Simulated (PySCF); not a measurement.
# NiH₆S₆ (-3): ligand-field states

Wanted: ligand-field states for NiH₆S₆ (-3).

Programs: PySCF 2.14.0, with routines of our own; each step states its level. All values are computed. Atoms count from 0.

### 1 The starting structure

13 atoms, charge -3, states of the metal's open shell are computed; geometry from: model geometry, bond lengths from ionic radii.

### 2 Ligand-field states: state-averaged CASSCF in water

The job: settings as JSON, then the geometry in Å.

```
{"job": {"kind": "lf", "basis": {"metal": "x2c-TZVPall", "ligand": "x2c-SVPall"}, "nevpt": true, "solvent": "water"}, "charge": -3, "metal": "Ni", "open_shell": "d7"}
Ni     0.000000     0.000000     0.000000
S      0.000000     0.000000     2.340000
H      1.320000     0.000000     2.590000
S      0.000000     0.000000    -2.340000
H     -1.320000     0.000000    -2.590000
S      2.340000     0.000000     0.000000
H      2.590000     1.320000     0.000000
S     -2.340000     0.000000     0.000000
H     -2.590000    -1.320000     0.000000
S      0.000000     2.340000     0.000000
H      0.000000     2.590000     1.320000
S     -0.000000    -2.340000     0.000000
H     -0.000000    -2.590000    -1.320000
```

With the program's defaults for keys left out, this is: state-averaged CASSCF of the metal d shell, SC-NEVPT2 on the averaged canonical orbitals, state-interaction spin-orbit coupling.

Launch:

```sh
$ OMP_NUM_THREADS=1 python lf_run.py task.json out
```

The driver reads the jobs from task.json and runs them one after another.

The log of the run:

```text
basis functions 186, electrons 133, active (7e, 5o)
stage 1: DIIS on the effective Fock matrix, level shift 0.30
cycle   1  E = -3899.9879661047  dE = -3.900e+03  max|g| = 4.985e+00
cycle   2  E = -3905.1799851006  dE = -5.192e+00  max|g| = 3.417e+00
cycle   3  E = -3900.9666300751  dE =  4.213e+00  max|g| = 4.514e+00
cycle   4  E = -3912.8896849751  dE = -1.192e+01  max|g| = 8.087e-01
cycle   5  E = -3912.1682148391  dE =  7.215e-01  max|g| = 8.631e-01
cycle   6  E = -3912.2244900996  dE = -5.628e-02  max|g| = 7.991e-01
cycle   7  E = -3911.8597912900  dE =  3.647e-01  max|g| = 1.137e+00
cycle   8  E = -3912.5391717684  dE = -6.794e-01  max|g| = 8.355e-01
cycle   9  E = -3912.4783327607  dE =  6.084e-02  max|g| = 9.556e-01
cycle  10  E = -3912.3634448314  dE =  1.149e-01  max|g| = 1.055e+00
cycle  11  E = -3912.3547250941  dE =  8.720e-03  max|g| = 1.096e+00
cycle  12  E = -3912.3976672394  dE = -4.294e-02  max|g| = 1.082e+00
cycle  13  E = -3912.7154056704  dE = -3.177e-01  max|g| = 8.006e-01
cycle  14  E = -3913.1765678907  dE = -4.612e-01  max|g| = 3.375e-01
cycle  15  E = -3913.3755553984  dE = -1.990e-01  max|g| = 8.256e-02
stage 2: quasi-Newton rotations from the point of smallest gradient
cycle  17  E = -3913.4411687428  dE = -6.561e-02  max|g| = 1.543e-01
cycle  18  E = -3913.5216963975  dE = -8.053e-02  max|g| = 1.212e-01
cycle  20  E = -3913.5274359803  dE = -5.740e-03  max|g| = 2.167e-01
cycle  21  E = -3913.5864772785  dE = -5.904e-02  max|g| = 1.210e-01
cycle  22  E = -3913.5974323928  dE = -1.096e-02  max|g| = 2.797e-02
cycle  23  E = -3913.5998697390  dE = -2.437e-03  max|g| = 1.493e-02
cycle  24  E = -3913.5999669381  dE = -9.720e-05  max|g| = 7.304e-03
cycle  25  E = -3913.6000019971  dE = -3.506e-05  max|g| = 1.218e-03
cycle  26  E = -3913.6000042890  dE = -2.292e-06  max|g| = 2.548e-04
cycle  27  E = -3913.6000047378  dE = -4.488e-07  max|g| = 2.207e-04
cycle  28  E = -3913.6000047848  dE = -4.697e-08  max|g| = 8.419e-05
cycle  29  E = -3913.6000047924  dE = -7.590e-09  max|g| = 3.379e-05
cycle  30  E = -3913.6000047933  dE = -9.240e-10  max|g| = 1.298e-05
cycle  31  E = -3913.6000047934  dE = -1.301e-10  max|g| = 3.306e-06
converged average energy = -3913.6000047934

 mult deg   label        CASSCF/cm-1   NEVPT2/cm-1
   2   2   2Eg                 0.0           0.0
   4   2   4Eg            -10171.0       17647.6
   4   1   4Ag            -10157.8       17872.2
   2   1   2Ag              4923.7       30506.4
   2   2   2Eg              4956.9       30597.2
   2   2   2Eg              6537.5       31772.3
   2   1   2Ag              6535.2       31806.7
   2   2   2Eg             10795.5       36621.2
   2   1   2Ag             10802.7       36714.0
   4   1   4Ag              -996.9       42180.2
   4   2   4Eg              -902.6       42264.6
   2   2   2Eg             15707.4       51110.3
   2   1   2Ag             15822.9       51539.2
   4   2   4Eg             13797.3       52405.1
   4   1   4Ag             13487.0       52926.7
   2   1   2Ag             17797.3       59616.9
   2   1   2Ag             21258.1       61784.6
   2   2   2Eg             21297.4       61823.2
   2   2   2Eg             32513.3       62851.2
   2   1   2Ag             32660.1       63449.5
   2   1   2Ag             27976.8       64523.6
   2   2   2Eg             24397.9       65093.8
   2   2   2Eg             27993.6       65134.4
   4   1   4Ag             14546.8       66904.8
   2   1   2Ag             28670.5       66980.7
   2   2   2Eg             28958.2       67340.8
   2   1   2Ag             38756.6       75395.9
   2   2   2Eg             35698.6       84012.1
   2   2   2Eg             42766.3       88598.9
   2   1   2Ag             43027.1       88846.9
   2   2   2Eg             64184.3       96207.8
   2   1   2Ag             65929.5      102034.8
   2   2   2Eg             66367.9      102553.8

spin-orbit levels / cm-1
      0.00  x2  2Eg 1.00
      7.16  x2  2Eg 1.00
  16970.17  x2  4Eg 0.76 4Ag 0.24
  17370.86  x2  4Eg 0.93 4Ag 0.07
  17481.88  x2  4Eg 0.54 4Ag 0.46
  18166.61  x2  4Eg 1.00
  18266.47  x2  4Ag 0.54 4Eg 0.46
  18298.02  x2  4Ag 0.69 4Eg 0.31
  30270.20  x2  2Ag 0.68 2Eg 0.24 2Ag 0.05
  30325.60  x2  2Eg 0.91 2Eg 0.08
  30845.56  x2  2Eg 0.73 2Ag 0.27
  31743.91  x2  2Eg 0.91 2Eg 0.08
  31770.30  x2  2Ag 0.59 2Eg 0.34 2Ag 0.05
  32190.27  x2  2Eg 0.63 2Ag 0.36
  36492.52  x2  2Eg 0.99
  36532.49  x2  2Ag 0.55 2Eg 0.44
  36972.93  x2  2Eg 0.56 2Ag 0.44
  42122.65  x2  4Ag 0.68 4Eg 0.31
  42129.79  x2  4Ag 0.53 4Eg 0.46
  42165.01  x2  4Eg 0.99
  42428.49  x2  4Eg 0.53 4Ag 0.46
  42476.28  x2  4Eg 0.91 4Ag 0.08
  42605.17  x2  4Eg 0.77 4Ag 0.23
  50955.26  x2  2Eg 0.86 4Eg 0.08 2Ag 0.04
  51141.49  x2  2Eg 0.92 4Eg 0.05 4Ag 0.03
  51569.89  x2  2Ag 0.89 4Eg 0.05 2Eg 0.04
  52237.49  x2  4Eg 0.92 2Eg 0.06
  52353.88  x2  4Eg 0.86 4Ag 0.08 2Eg 0.06
  52459.64  x2  4Eg 0.73 4Ag 0.20 2Ag 0.03
  52738.69  x2  4Eg 0.91 4Ag 0.06
```

Run time: 29 s. Hardware: 1 thread of Arm Neoverse V2, shared host; peak memory 0.51 GiB.

Warnings kept with the result: strongly covalent, metal-shell active space is small for this complex.

In short:

```
             quantity     value
spin-orbit constant ζ  620 cm⁻¹
```

Powder susceptibility:

```
T (K)  χT (cm³ K/mol)  μ(eff)
    2           0.227    1.35
    5           0.327    1.62
   10           0.374    1.73
   20           0.392    1.77
   30           0.397    1.78
   50           0.400    1.79
   75           0.403    1.79
  100           0.405    1.80
  150           0.408    1.81
  200           0.411    1.81
  250           0.414    1.82
  300           0.418    1.83
```

### 3 Ligand-field states: state-averaged CASSCF (axial bond length × 0.9) in water

The job: settings as JSON, then the geometry in Å.

```
{"job": {"kind": "lf", "basis": {"metal": "x2c-TZVPall", "ligand": "x2c-SVPall"}, "nevpt": true, "solvent": "water", "reuse": true}, "charge": -3, "metal": "Ni", "open_shell": "d7"}
Ni     0.000000     0.000000     0.000000
S      0.000000     0.000000     2.106000
H      1.320000     0.000000     2.356000
S      0.000000     0.000000    -2.106000
H     -1.320000     0.000000    -2.356000
S      2.340000     0.000000     0.000000
H      2.590000     1.320000     0.000000
S     -2.340000     0.000000     0.000000
H     -2.590000    -1.320000     0.000000
S      0.000000     2.340000     0.000000
H      0.000000     2.590000     1.320000
S     -0.000000    -2.340000     0.000000
H     -0.000000    -2.590000    -1.320000
```

With the program's defaults for keys left out, this is: state-averaged CASSCF of the metal d shell, SC-NEVPT2 on the averaged canonical orbitals, state-interaction spin-orbit coupling.

The log of the run:

```text
basis functions 186, electrons 133, active (7e, 5o)
start from the orbitals of the previous structure
stage 1: DIIS on the effective Fock matrix, level shift 0.30
cycle   1  E = -3908.6394673519  dE = -3.909e+03  max|g| = 5.678e+00
cycle   2  E = -3912.8787139393  dE = -4.239e+00  max|g| = 4.044e-01
cycle   3  E = -3913.4290901361  dE = -5.504e-01  max|g| = 2.677e-01
cycle   4  E = -3913.4233274575  dE =  5.763e-03  max|g| = 2.440e-01
cycle   5  E = -3913.4709724453  dE = -4.764e-02  max|g| = 7.711e-02
cycle   6  E = -3913.4856769818  dE = -1.470e-02  max|g| = 7.282e-02
cycle   7  E = -3913.4781577891  dE =  7.519e-03  max|g| = 6.698e-02
cycle   8  E = -3913.4638039903  dE =  1.435e-02  max|g| = 1.189e-01
cycle   9  E = -3913.4053897580  dE =  5.841e-02  max|g| = 1.795e-01
cycle  10  E = -3913.2817801276  dE =  1.236e-01  max|g| = 3.373e-01
cycle  11  E = -3913.1328413930  dE =  1.489e-01  max|g| = 4.764e-01
cycle  12  E = -3913.0739897973  dE =  5.885e-02  max|g| = 5.175e-01
cycle  13  E = -3913.0595486084  dE =  1.444e-02  max|g| = 5.239e-01
cycle  14  E = -3913.0443876686  dE =  1.516e-02  max|g| = 5.502e-01
cycle  15  E = -3913.0153672279  dE =  2.902e-02  max|g| = 5.516e-01
stage 2: quasi-Newton rotations from the point of smallest gradient
cycle  17  E = -3913.5162289126  dE = -3.807e-02  max|g| = 5.687e-02
cycle  19  E = -3913.5235582096  dE = -7.329e-03  max|g| = 3.876e-02
cycle  20  E = -3913.5273757013  dE = -3.817e-03  max|g| = 1.039e-02
cycle  21  E = -3913.5281221390  dE = -7.464e-04  max|g| = 4.048e-03
cycle  22  E = -3913.5281923706  dE = -7.023e-05  max|g| = 1.374e-03
cycle  23  E = -3913.5281995605  dE = -7.190e-06  max|g| = 5.642e-04
cycle  24  E = -3913.5282001400  dE = -5.795e-07  max|g| = 1.694e-04
cycle  25  E = -3913.5282002323  dE = -9.225e-08  max|g| = 9.535e-05
cycle  26  E = -3913.5282002469  dE = -1.466e-08  max|g| = 2.980e-05
cycle  27  E = -3913.5282002496  dE = -2.665e-09  max|g| = 1.064e-05
cycle  28  E = -3913.5282002499  dE = -2.619e-10  max|g| = 7.151e-06
converged average energy = -3913.5282002499

 mult deg   label        CASSCF/cm-1   NEVPT2/cm-1
   2   1   2Ag                 0.0           0.0
   2   1   2Ag              5942.3       13270.8
   4   1   4Ag             -4429.3       23941.6
   4   1   4Ag             -4027.2       29805.7
   4   1   4Ag             -3790.0       30381.9
   2   1   2Ag              4285.6       31285.3
   2   1   2Ag              9614.3       33678.0
   2   1   2Ag             10127.3       40109.6
   2   1   2Ag             12730.3       41089.9
   2   1   2Ag             14520.5       41259.4
   2   1   2Ag             12609.0       43609.2
   2   1   2Ag             15038.4       46884.0
   2   1   2Ag             15504.5       47265.1
   2   1   2Ag             13335.5       47381.6
   4   1   4Ag              4712.0       49647.5
   4   1   4Ag              6268.9       55202.1
   4   1   4Ag             11098.9       58561.5
   4   1   4Ag             17597.3       58921.3
   2   1   2Ag             23051.9       61157.7
   2   1   2Ag             23538.6       61208.7
   2   1   2Ag             32023.8       64693.1
   4   1   4Ag             23353.2       66292.2
   2   1   2Ag             32327.6       66619.2
   2   1   2Ag             26738.8       68676.9
   2   1   2Ag             26861.8       69139.6
   2   1   2Ag             24360.1       69598.0
   2   1   2Ag             28967.3       70231.6
   4   1   4Ag             25374.3       73536.3
   2   1   2Ag             30737.8       73634.0
   2   1   2Ag             28817.1       74548.7
   2   1   2Ag             42506.8       76274.6
   2   1   2Ag             33824.3       77293.8
   2   1   2Ag             33750.1       79050.8
   2   1   2Ag             35780.0       79102.2
   2   1   2Ag             38296.5       80654.9
   4   1   4Ag             25876.7       81339.9
   2   1   2Ag             40461.1       82072.6
   2   1   2Ag             40315.9       82772.1
   2   1   2Ag             43142.6       88928.1
   2   1   2Ag             47725.6       92183.1
   2   1   2Ag             44597.1       93454.3
   2   1   2Ag             46492.1       98983.4
   2   1   2Ag             52256.4      102249.9
   2   1   2Ag             52940.8      102767.2
   2   1   2Ag             53235.7      103924.0
   2   1   2Ag             67903.4      104920.1
   2   1   2Ag             75196.9      113218.8
   2   1   2Ag             74931.9      116556.9
   2   1   2Ag             75582.7      116695.2
   2   1   2Ag             75836.2      117507.1

spin-orbit levels / cm-1
      0.00  x2  2Ag 1.00
  13253.37  x2  2Ag 1.00
  23908.02  x2  4Ag 0.99
  23937.68  x2  4Ag 0.99
  29625.38  x2  4Ag 0.80 4Ag 0.19
  29818.24  x2  4Ag 0.95 4Ag 0.04
  30441.81  x2  4Ag 0.93 4Ag 0.04
  30603.33  x2  4Ag 0.80 4Ag 0.19
  31282.68  x2  2Ag 0.97
  33734.16  x2  2Ag 0.98
  39990.78  x2  2Ag 0.89 2Ag 0.09
  41158.90  x2  2Ag 0.74 2Ag 0.19 2Ag 0.06
  41306.14  x2  2Ag 0.79 2Ag 0.16 2Ag 0.05
  43657.94  x2  2Ag 0.99
  46815.38  x2  2Ag 0.88 2Ag 0.11
  47341.97  x2  2Ag 0.77 2Ag 0.13 2Ag 0.09
  47393.55  x2  2Ag 0.86 2Ag 0.11
  49701.75  x2  4Ag 1.00
  49734.81  x2  4Ag 0.99
  55246.59  x2  4Ag 0.99
  55276.98  x2  4Ag 0.99
  58590.39  x2  4Ag 0.99
  58603.58  x2  4Ag 0.99
  58959.68  x2  4Ag 0.99
  58977.18  x2  4Ag 0.98
  60898.45  x2  2Ag 0.50 2Ag 0.49
  61519.45  x2  2Ag 0.49 2Ag 0.49
  64702.07  x2  2Ag 0.99
  66288.88  x2  4Ag 0.98
  66388.30  x2  4Ag 0.96
```

Run time: 22 s. Hardware: 1 thread of Arm Neoverse V2, shared host; peak memory 0.61 GiB.

Warnings kept with the result: strongly covalent, metal-shell active space is small for this complex.

Key values:

```
             quantity     value
spin-orbit constant ζ  606 cm⁻¹
```

Powder susceptibility:

```
T (K)  χT (cm³ K/mol)  μ(eff)
    2           0.399    1.79
   20           0.400    1.79
  100           0.404    1.80
  300           0.413    1.82
```

### 4 Ligand-field states: state-averaged CASSCF (axial bond length × 0.95) in water

Settings changed since step 3:

```diff
@@ -2,6 +2,6 @@
 Ni     0.000000     0.000000     0.000000
-S      0.000000     0.000000     2.106000
-H      1.320000     0.000000     2.356000
-S      0.000000     0.000000    -2.106000
-H     -1.320000     0.000000    -2.356000
+S      0.000000     0.000000     2.223000
+H      1.320000     0.000000     2.473000
+S      0.000000     0.000000    -2.223000
+H     -1.320000     0.000000    -2.473000
 S      2.340000     0.000000     0.000000
```

Method: state-averaged CASSCF of the metal d shell, SC-NEVPT2 on the averaged canonical orbitals, state-interaction spin-orbit coupling.

The log of the run:

```text
basis functions 186, electrons 133, active (7e, 5o)
start from the orbitals of the previous structure
stage 1: DIIS on the effective Fock matrix, level shift 0.30
cycle   1  E = -3911.3350174594  dE = -3.911e+03  max|g| = 5.005e+00
cycle   2  E = -3913.3720977832  dE = -2.037e+00  max|g| = 3.202e-01
cycle   3  E = -3913.4882690775  dE = -1.162e-01  max|g| = 3.987e-01
cycle   4  E = -3913.3495741166  dE =  1.387e-01  max|g| = 2.466e-01
cycle   5  E = -3913.2534442943  dE =  9.613e-02  max|g| = 3.675e-01
cycle   6  E = -3913.2211300752  dE =  3.231e-02  max|g| = 3.880e-01
cycle   7  E = -3913.2190907851  dE =  2.039e-03  max|g| = 3.738e-01
cycle   8  E = -3913.2100195799  dE =  9.071e-03  max|g| = 3.688e-01
cycle   9  E = -3913.2068377311  dE =  3.182e-03  max|g| = 3.681e-01
cycle  10  E = -3913.2028104518  dE =  4.027e-03  max|g| = 3.657e-01
cycle  11  E = -3913.1877113749  dE =  1.510e-02  max|g| = 3.804e-01
cycle  12  E = -3913.1818103217  dE =  5.901e-03  max|g| = 3.876e-01
cycle  13  E = -3913.1266739640  dE =  5.514e-02  max|g| = 4.407e-01
cycle  14  E = -3913.0881042172  dE =  3.857e-02  max|g| = 4.237e-01
cycle  15  E = -3913.1429508586  dE = -5.485e-02  max|g| = 3.361e-01
stage 2: quasi-Newton rotations from the point of smallest gradient
cycle  17  E = -3913.4813151498  dE = -1.317e-01  max|g| = 1.547e-01
cycle  18  E = -3913.5536569464  dE = -7.234e-02  max|g| = 4.172e-02
cycle  20  E = -3913.5694357344  dE = -1.578e-02  max|g| = 3.506e-02
cycle  21  E = -3913.5695406439  dE = -1.049e-04  max|g| = 6.367e-02
cycle  22  E = -3913.5722227318  dE = -2.682e-03  max|g| = 6.539e-03
cycle  23  E = -3913.5723277165  dE = -1.050e-04  max|g| = 2.680e-03
cycle  24  E = -3913.5723526152  dE = -2.490e-05  max|g| = 1.134e-03
cycle  25  E = -3913.5723553389  dE = -2.724e-06  max|g| = 1.648e-04
cycle  26  E = -3913.5723556142  dE = -2.753e-07  max|g| = 7.967e-05
cycle  27  E = -3913.5723556636  dE = -4.939e-08  max|g| = 3.344e-05
cycle  28  E = -3913.5723556693  dE = -5.754e-09  max|g| = 8.531e-06
converged average energy = -3913.5723556693

 mult deg   label        CASSCF/cm-1   NEVPT2/cm-1
   2   1   2Ag                 0.0           0.0
   2   1   2Ag              2783.5        6695.5
   4   1   4Ag             -7550.3       21229.1
   4   1   4Ag             -7375.3       23633.3
   4   1   4Ag             -7299.3       23819.6
   2   1   2Ag              4703.7       30877.8
   2   1   2Ag              7691.0       33630.3
   2   1   2Ag              7827.2       36172.8
   2   1   2Ag              9123.1       36676.5
   2   1   2Ag              9365.5       37636.0
   2   1   2Ag              9534.3       39306.5
   2   1   2Ag             12817.5       40085.6
   2   1   2Ag             12938.6       41871.6
   2   1   2Ag             13018.6       42222.8
   4   1   4Ag              1701.2       46410.3
   4   1   4Ag              2331.5       48641.2
   4   1   4Ag              4608.4       50506.0
   2   1   2Ag             18737.9       55350.3
   2   1   2Ag             18935.5       55411.5
   4   1   4Ag             15328.3       55684.0
   4   1   4Ag             18046.9       59399.0
   2   1   2Ag             20792.5       60226.0
   4   1   4Ag             18847.7       61887.0
   2   1   2Ag             29999.4       64048.8
   2   1   2Ag             30145.8       64897.9
   2   1   2Ag             21081.2       65190.2
   2   1   2Ag             23922.5       66181.0
   2   1   2Ag             25269.6       67195.1
   2   1   2Ag             24795.7       68556.5
   2   1   2Ag             27509.7       69968.3
   2   1   2Ag             36690.7       71597.3
   2   1   2Ag             36612.8       71967.8
   2   1   2Ag             28533.2       72376.5
   2   1   2Ag             31620.6       72418.7
   2   1   2Ag             35769.0       72628.3
   2   1   2Ag             31112.6       73547.8
   2   1   2Ag             33177.1       73820.1
   2   1   2Ag             34033.5       74981.7
   4   1   4Ag             19692.6       74996.2
   2   1   2Ag             42496.8       82552.4
   2   1   2Ag             39942.6       89616.7
   2   1   2Ag             40657.8       91751.3
   2   1   2Ag             47174.7       96109.5
   2   1   2Ag             47444.6       96201.4
   2   1   2Ag             47661.0       96488.9
   2   1   2Ag             65760.3      100464.2
   2   1   2Ag             69280.0      104503.7
   2   1   2Ag             70017.1      109212.5
   2   1   2Ag             70453.4      109429.3
   2   1   2Ag             70643.3      110231.5

spin-orbit levels / cm-1
      0.00  x2  2Ag 1.00
   6685.59  x2  2Ag 1.00
  21110.02  x2  4Ag 0.94 4Ag 0.03
  21193.00  x2  4Ag 0.98
  23354.64  x2  4Ag 0.61 4Ag 0.38
  23670.61  x2  4Ag 0.78 4Ag 0.17 4Ag 0.04
  23985.03  x2  4Ag 0.79 4Ag 0.19
  24198.51  x2  4Ag 0.62 4Ag 0.38
  30856.22  x2  2Ag 0.99
  33602.01  x2  2Ag 0.98
  36077.77  x2  2Ag 0.84 2Ag 0.12
  36746.84  x2  2Ag 0.87 2Ag 0.12
  37735.36  x2  2Ag 0.96
  39318.17  x2  2Ag 0.95 2Ag 0.04
  40098.46  x2  2Ag 0.95 2Ag 0.04
  41812.56  x2  2Ag 0.81 2Ag 0.17
  42319.86  x2  2Ag 0.82 2Ag 0.17
  46462.66  x2  4Ag 0.99
  46489.91  x2  4Ag 0.99
  48693.59  x2  4Ag 0.99
  48717.83  x2  4Ag 0.99
  50572.02  x2  4Ag 0.99
  50582.96  x2  4Ag 0.99
  55161.51  x2  2Ag 0.54 2Ag 0.44
  55611.45  x2  2Ag 0.45 2Ag 0.41 4Ag 0.12
  55716.72  x2  4Ag 0.95
  55754.74  x2  4Ag 0.91 2Ag 0.06
  59357.18  x2  4Ag 0.92 2Ag 0.05
  59495.90  x2  4Ag 0.97
  60300.26  x2  2Ag 0.92 4Ag 0.07
```

Run time: 25 s. Hardware: 1 thread of Arm Neoverse V2, shared host; peak memory 0.56 GiB.

Warnings kept with the result: strongly covalent, metal-shell active space is small for this complex.

Key values:

```
             quantity     value
spin-orbit constant ζ  615 cm⁻¹
```

Powder susceptibility:

```
T (K)  χT (cm³ K/mol)  μ(eff)
    2           0.399    1.79
   20           0.400    1.79
  100           0.404    1.80
  300           0.415    1.82
```

(Part 1 of 2 ends here.)
